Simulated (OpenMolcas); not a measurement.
# CCSD(T)/def2-TZVP (core potential) run of AlI (SMILES [Al][I])

What is the energy change on altering one bond length of AlI at CCSD(T)/def2-TZVP (core potential)? 

The results are computed with OpenMolcas 26.06.

## (1) Starting point

The species is AlI (2 atoms), meant as a singlet with charge 0. SMILES: `[Al][I]`. Geometry: the measured bond length.

Bond lengths: Al1–I2 2.537 Å.

## (2) The energy at CCSD(T)/def2-TZVP (core potential)

The input, geom.xyz:

```xyz
2

Al     0.000000     0.000000     0.000000
I      0.000000     0.000000     2.537102
```

The input, job.input:

```
* AlI CCSD(T)
>>> EXPORT MOLCAS_PRINT=2
&GATEWAY
BasLib = $CurrDir
Coord = geom.xyz
Basis = def2-TZVP
Group = NoSym
&SEWARD
&SCF
PrOrbitals = 0
&RASSCF
FileOrb = $Project.ScfOrb
Spin = 1
Nactel = 0 0 0
Inactive = 19
Ras2 = 0
OutOrbitals = Canonical
OrbListing = Nothing
&MOTRA
JobIph
Frozen = 9
&CCSDT
CCT
Triples = 2
Iterations = 50
Extrapolation = 5 4
```

The basis set def2-TZVP is read from a file made from the Basis Set Exchange's data (not shown).

The run is started by

```console
$ export MOLCAS_MEM=1860
$ pymolcas job.input > job.log
```

The log of the run:

```text
--- Start Module: gateway ---
[...]
--- Stop Module: gateway /rc=_RC_ALL_IS_WELL_ ---
[...]
      Basis functions           87
[...]
       Convergence after  10 Iterations
[...]
::    Total SCF energy                               -538.6380980071
[...]
      Total spin, S                                     0.0000000000
[...]
      Number of active orbitals                  0
[...]
      Spin quantum number                      0.0
[...]
      Active orbitals                            0
[...]
      Number of CSFs                             1
[...]
      Number of root(s) required                 1
[...]
      Convergence after  4 iterations
[...]
      Natural orbitals and occupation numbers for root  1
      ************************************************************************************************************************
      *                                                    Final results                                                     *
      ************************************************************************************************************************
[...]
::    RASSCF root number  1 Total energy:   -538.63809801
[...]
      Total electronic charge=   38.000000
      Total            charge=   -0.000000
[...]
      Dipole Moment (debye):
      Origin of the operator (angstrom)=    0.0000    0.0000    2.0923
                   X=  3.1616E-15               Y=  2.7258E-15               Z= -1.8638E+00           Total=  1.8638E+00
      Quadrupole Moment (debye*angstrom):
[...]
--- Start Module: motra ---
[...]
      *** WARNING: Default frozen orbitals is overwritten by user input.
      *** Default values:   2
[...]
--- Stop Module: motra /rc=_RC_ALL_IS_WELL_ ---
[...]
--- Start Module: ccsdt ---
[...]
      Convergence after                    12  Iterations
      Total energy (diff) :    -539.16615175       0.00000000
[...]
 METHOD                       : CCSD+T(CCSD)+<T3(1)WT1> = CCSD(T)
[...]
       CCSD     =      -539.1661517511205
[...]
--- Stop Module: ccsdt /rc=_RC_ALL_IS_WELL_ ---
[...]
```

It took 44 s on 1 thread of Intel Xeon Platinum 8259CL at 2.50GHz (Skylake/Cascade Lake), shared host; peak memory 0.48 GiB.

## (3) The distorted shape at the same level

The input, geom.xyz:

```xyz
2

Al     0.000000     0.000000     0.253702
I      0.000000     0.000000     2.537102
```

The input, job.input:

```
&gateway
 baslib=$CurrDir
 coord=geom.xyz
 basis=def2-TZVP
 group=NoSym

&seward

&scf
 prorbitals=0

&rasscf
 fileorb=$Project.ScfOrb
 spin=1
 nactel=0 0 0
 inactive=19
 ras2=0
 outorbitals=Canonical
 orblisting=Nothing

&motra
 jobiph
 frozen=9

&ccsdt
 cct
 triples=2
 iterations=50
 extrapolation=5 4
```

The basis set def2-TZVP is read from a file made from the Basis Set Exchange's data (not shown).

The run is started by

```console
$ export MOLCAS_MEM=1860
$ pymolcas job.input > job.log
```

The log of the run:

```text
--- Start Module: gateway ---
[...]
--- Stop Module: gateway /rc=_RC_ALL_IS_WELL_ ---
[...]
      Basis functions           87
[...]
       Convergence after  10 Iterations
[...]
::    Total SCF energy                               -538.6206486666
[...]
      Total spin, S                                     0.0000000000
[...]
      Number of active orbitals                  0
[...]
      Spin quantum number                      0.0
[...]
      Active orbitals                            0
[...]
      Number of CSFs                             1
[...]
      Number of root(s) required                 1
[...]
      Convergence after  4 iterations
[...]
      Natural orbitals and occupation numbers for root  1
      ************************************************************************************************************************
      *                                                    Final results                                                     *
      ************************************************************************************************************************
[...]
::    RASSCF root number  1 Total energy:   -538.62064867
[...]
      Total electronic charge=   38.000000
      Total            charge=   -0.000000
[...]
      Dipole Moment (debye):
      Origin of the operator (angstrom)=    0.0000    0.0000    2.1367
                   X=  1.6808E-15               Y= -1.1310E-15               Z=  1.0844E-02           Total=  1.0844E-02
      Quadrupole Moment (debye*angstrom):
[...]
--- Start Module: motra ---
[...]
      *** WARNING: Default frozen orbitals is overwritten by user input.
      *** Default values:   2
[...]
--- Stop Module: motra /rc=_RC_ALL_IS_WELL_ ---
[...]
--- Start Module: ccsdt ---
[...]
      Convergence after                    12  Iterations
      Total energy (diff) :    -539.15108962       0.00000006
[...]
 METHOD                       : CCSD+T(CCSD)+<T3(1)WT1> = CCSD(T)
[...]
       CCSD     =      -539.1510896183815
[...]
--- Stop Module: ccsdt /rc=_RC_ALL_IS_WELL_ ---
[...]
```

Wall time 46 s (1 thread of Intel Xeon Platinum 8259CL at 2.50GHz (Skylake/Cascade Lake), shared host); peak memory 0.48 GiB.

## (4) What came out

At CCSD(T)/def2-TZVP (core potential), 9 core orbitals frozen:

| quantity | value |
| --- | --- |
| first shape: total energy | -539.17922 Eh |
| first shape: dipole moment (mean-field density) | 1.86 D |
| first shape: HOMO energy (Hartree–Fock orbitals) | -8.63 eV |
| first shape: LUMO energy (Hartree–Fock orbitals) | 0.70 eV |
| first shape: HOMO–LUMO gap (Hartree–Fock orbitals) | 9.33 eV |
| first shape: correlation energy (9 core orbitals frozen) | -541.1 mEh |
| first shape: (T) correction | -13.06 mEh |
| distorted shape: total energy | -539.16416 Eh |
| distorted shape: dipole moment (mean-field density) | 0.01 D |
| distorted shape: HOMO energy (Hartree–Fock orbitals) | -8.20 eV |
| distorted shape: LUMO energy (Hartree–Fock orbitals) | 1.05 eV |
| distorted shape: HOMO–LUMO gap (Hartree–Fock orbitals) | 9.25 eV |
| distorted shape: correlation energy (9 core orbitals frozen) | -543.5 mEh |
| distorted shape: (T) correction | -13.07 mEh |
| energy change with the Al1–I2 bond shortened from 2.537 to 2.283 Å | 0.410 eV |

With the Al1–I2 bond shortened from 2.537 to 2.283 Å the energy rises by 0.41 eV (9.4 kcal/mol). The first shape isn't relaxed at this level, so the change isn't measured from a minimum. The triples (first shape) make up 2.4 % of the correlation energy. The triples (distorted shape) make up 2.4 % of the correlation energy.
